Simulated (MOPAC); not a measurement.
# PM6-D3H4 run of the pair GeNH3···SiH2O

Aim: the vertical ionisation energy of the pair GeNH3···SiH2O at PM6-D3H4, from 2 runs. 

Program for the calculation: MOPAC 23.2.5.

1 further run of the same task is left out (set aside as unsound or not needed).

## (1) The molecule

GeSiNH5O has 9 atoms, charge 0, and is taken as a singlet. Geometry: optimised at PM6-D3H4.

Bond lengths: N1–Ge2 1.718 Å, O3–Si4 1.435 Å, N1–H5 1.033 Å, N1–H6 1.023 Å, Ge2–H7 1.540 Å, Si4–H8 1.439 Å, Si4–H9 1.439 Å. Angles: N1–Ge2–H7 104.6°, Ge2–N1–H5 127.1°, Ge2–N1–H6 122.3°, O3–Si4–H8 115.6°, O3–Si4–H9 115.8°, H5–N1–H6 110.6°, H8–Si4–H9 128.6°.

## (2) The harmonic vibrations at PM6-D3H4

The input, job.mop:

```
PM6-D3H4 FORCE THERMO AUX(PRECISION=9) THREADS=1
job GeH5NOSi

N -0.225609 1 1.089898 1 -0.413215 1
Ge 0.519931 1 2.581074 1 -0.827885 1
O 0.060464 1 -1.825137 1 0.569927 1
Si -0.039364 1 -3.189340 1 1.003057 1
H 0.242387 1 0.230063 1 -0.084184 1
H -1.237270 1 0.950396 1 -0.469136 1
H 2.023158 1 2.339241 1 -0.598070 1
H -1.353184 1 -3.771967 1 0.926470 1
H 1.185880 1 -3.793030 1 1.456573 1
```

Started as:

```console
mopac job.mop
```

job.out:

```text
MOPAC v23.2.5
PM6-D3H4 CALCULATION RESULTS
[...]
           Empirical Formula: H5 N O Ge Si  =     9 atoms
      MOLECULAR POINT GROUP   :   Cs
[...]
 DIPOLE           X         Y         Z       TOTAL
 POINT-CHG.    -4.504     1.418     0.009     4.722
 HYBRID        -2.803     2.062     0.001     3.480
 SUM           -7.306     3.481     0.010     8.093
          GRADIENT NORM =   0.01163
[...]
          ZERO POINT ENERGY      29.859 KCAL/MOL
[...]
 FREQUENCY            48.85         N 1 -- Ge2         +25.7% (750.1%)      0.0%
[...]
 FREQUENCY            66.57         O 3 -- Si4         +56.7% (219.1%)      0.0%
[...]
 FREQUENCY          2153.81         Si4 -- H 9         +57.4% ( 76.7%)     98.6%
[...]
 FREQUENCY          2197.54         Ge2 -- H 7        +100.0% (100.0%)     99.7%
[...]
 FREQUENCY          2695.18         N 1 -- H 5         +75.9% ( 90.0%)     98.4%
[...]
 FREQUENCY          2858.71         N 1 -- H 6         +79.6% ( 86.7%)     99.8%
[...]
   TEMP. (K)   PARTITION FUNCTION   H.O.F.    ENTHALPY  HEAT CAPACITY ENTROPY
                                   KCAL/MOL   CAL/MOLE    CAL/K/MOL  CAL/K/MOL
 298.00  VIB.     0.7546D+03                  3435.6404    18.9741    24.6965
         ROT.     0.2531D+06                   888.2803     2.9808    27.7049
         INT.     0.1910D+09                  4323.9207    21.9549    52.4014
         TRA.     0.1529D+28                  1480.4672     4.9680    40.6262
         TOT.                       -3.829    5804.3879    26.9229    93.0277
 200.00  VIB.     0.9798D+02                  1788.5257    14.5123    18.0536
         ROT.     0.1392D+06                   596.1613     2.9808    26.5162
[...]
           FORCE CONSTANT IN CARTESIAN COORDINATES (Millidynes/A)
    ATOM   CHEMICAL       X               Y               Z
   NUMBER   SYMBOL  FORCE CONSTANT  FORCE CONSTANT  FORCE CONSTANT
      1       N        7.117157        6.171264        0.984381
      2      Ge        4.300780        3.053673        0.213312
      3       O        2.722477        0.788470        0.097495
      4      Si        5.582446        5.076970        0.486938
      5       H        2.012555        3.193910        0.281570
      6       H        1.917300        3.527758        0.240453
      7       H        0.475531        2.601878        0.107950
      8       H        1.616008        1.372733        0.068027
      9       H        0.346623        2.639957        0.066976
[...]
 * JOB ENDED NORMALLY *
[...]
```

Run time: 0.26 s. Hardware: 1 thread of Arm Neoverse N1, shared host.

## (3) The doublet cation: the energy at PM6-D3H4

The input, run.mop:

```
PM6-D3H4 1SCF DOUBLET CHARGE=1 DISP AUX(PRECISION=6) T=10M THREADS=1
PM6-D3H4 energy

N -0.225609 1 1.089898 1 -0.413215 1
Ge 0.519931 1 2.581074 1 -0.827885 1
O 0.060464 1 -1.825137 1 0.569927 1
Si -0.039364 1 -3.189340 1 1.003057 1
H 0.242387 1 0.230063 1 -0.084184 1
H -1.237270 1 0.950396 1 -0.469136 1
H 2.023158 1 2.339241 1 -0.598070 1
H -1.353184 1 -3.771967 1 0.926470 1
H 1.185880 1 -3.793030 1 1.456573 1
```

Started as:

```console
mopac run.mop
```

run.out:

```text
MOPAC v23.2.5
PM6-D3H4 CALCULATION RESULTS
[...]
           Empirical Formula: H5 N O Ge Si  =     9 atoms
      MOLECULAR POINT GROUP   :   Cs
[...]
     SCF FIELD WAS ACHIEVED
[...]
                              SUM =        164.23401 KCAL/MOL = FINAL HEAT OF FORMATION
          No. OF HYDROGEN BONDS   =          2       (H-bond Energy < -1.0 Kcal/mol)
          TOTAL ENERGY            =       -683.69996 EV
          ELECTRONIC ENERGY       =      -1781.84135 EV
          CORE-CORE REPULSION     =       1098.14140 EV
          COSMO AREA              =        161.92 SQUARE ANGSTROMS
          COSMO VOLUME            =        146.29 CUBIC ANGSTROMS
          IONIZATION POTENTIAL    =         13.755983 EV
          ALPHA SOMO LUMO (EV)    =        -13.756 -5.539
          BETA  SOMO LUMO (EV)    =        -14.186 -7.161
          NO. OF ALPHA ELECTRONS  =         12
          NO. OF BETA  ELECTRONS  =         11
[...]
                             CARTESIAN COORDINATES
   1    N       -0.225609000     1.089898000    -0.413215000
   2   Ge        0.519931000     2.581074000    -0.827885000
   3    O        0.060464000    -1.825137000     0.569927000
   4   Si       -0.039364000    -3.189340000     1.003057000
   5    H        0.242387000     0.230063000    -0.084184000
   6    H       -1.237270000     0.950396000    -0.469136000
   7    H        2.023158000     2.339241000    -0.598070000
   8    H       -1.353184000    -3.771967000     0.926470000
   9    H        1.185880000    -3.793030000     1.456573000
           Empirical Formula: H5 N O Ge Si  =     9 atoms
      MOLECULAR POINT GROUP   :   Cs
[...]
              NET ATOMIC CHARGES AND DIPOLE CONTRIBUTIONS
  ATOM NO.   TYPE          CHARGE      No. of ELECS.   s-Pop       p-Pop       d-Pop
    1          N          -0.638161        5.6382     1.51622     4.12194
    2         Ge           0.962798        3.0372     1.41377     1.62343
    3          O          -0.612100        6.6121     1.70174     4.91036
    4         Si           0.645628        3.3544     1.07964     1.21245     1.06228
    5          H           0.329321        0.6707     0.67068
    6          H           0.275381        0.7246     0.72462
    7          H           0.062210        0.9378     0.93779
    8          H          -0.012618        1.0126     1.01262
    9          H          -0.012461        1.0125     1.01246
 DIPOLE           X         Y         Z       TOTAL
 POINT-CHG.     0.909     4.023    -1.235     4.306
 HYBRID        -0.600    -1.724     0.503     1.893
 SUM            0.309     2.300    -0.732     2.433
[...]
                    (S**2)  =    0.757089
[...]
 * JOB ENDED NORMALLY *
[...]
```

Wall time 0.04 s (1 thread of Arm Neoverse N1, shared host).

## (4) What came out

Level: PM6-D3H4.

```
                                          quantity           value
                run 2, PM6-D3H4: heat of formation   -3.8 kcal/mol
       run 2, PM6-D3H4: lowest harmonic wavenumber         49 cm⁻¹
      run 2, PM6-D3H4: highest harmonic wavenumber       2859 cm⁻¹
                run 2, PM6-D3H4: zero-point energy    124.9 kJ/mol
                      doublet cation: total energy    -25.12551 Eh
        doublet cation: HOMO energy (over α and β)       -13.76 eV
        doublet cation: LUMO energy (over α and β)        -7.16 eV
                 doublet cation: dispersion energy    -2.42 kJ/mol
                 doublet cation: heat of formation  164.2 kcal/mol
                              doublet cation: ⟨S²⟩           0.757
vertical ionisation energy (to the doublet cation)        7.288 eV
```

What this shows: The vertical ionisation energy comes to 7.29 eV (168 kcal/mol). All 21 modes (run 2, PM6-D3H4) are real, so the shape is a minimum at this level.
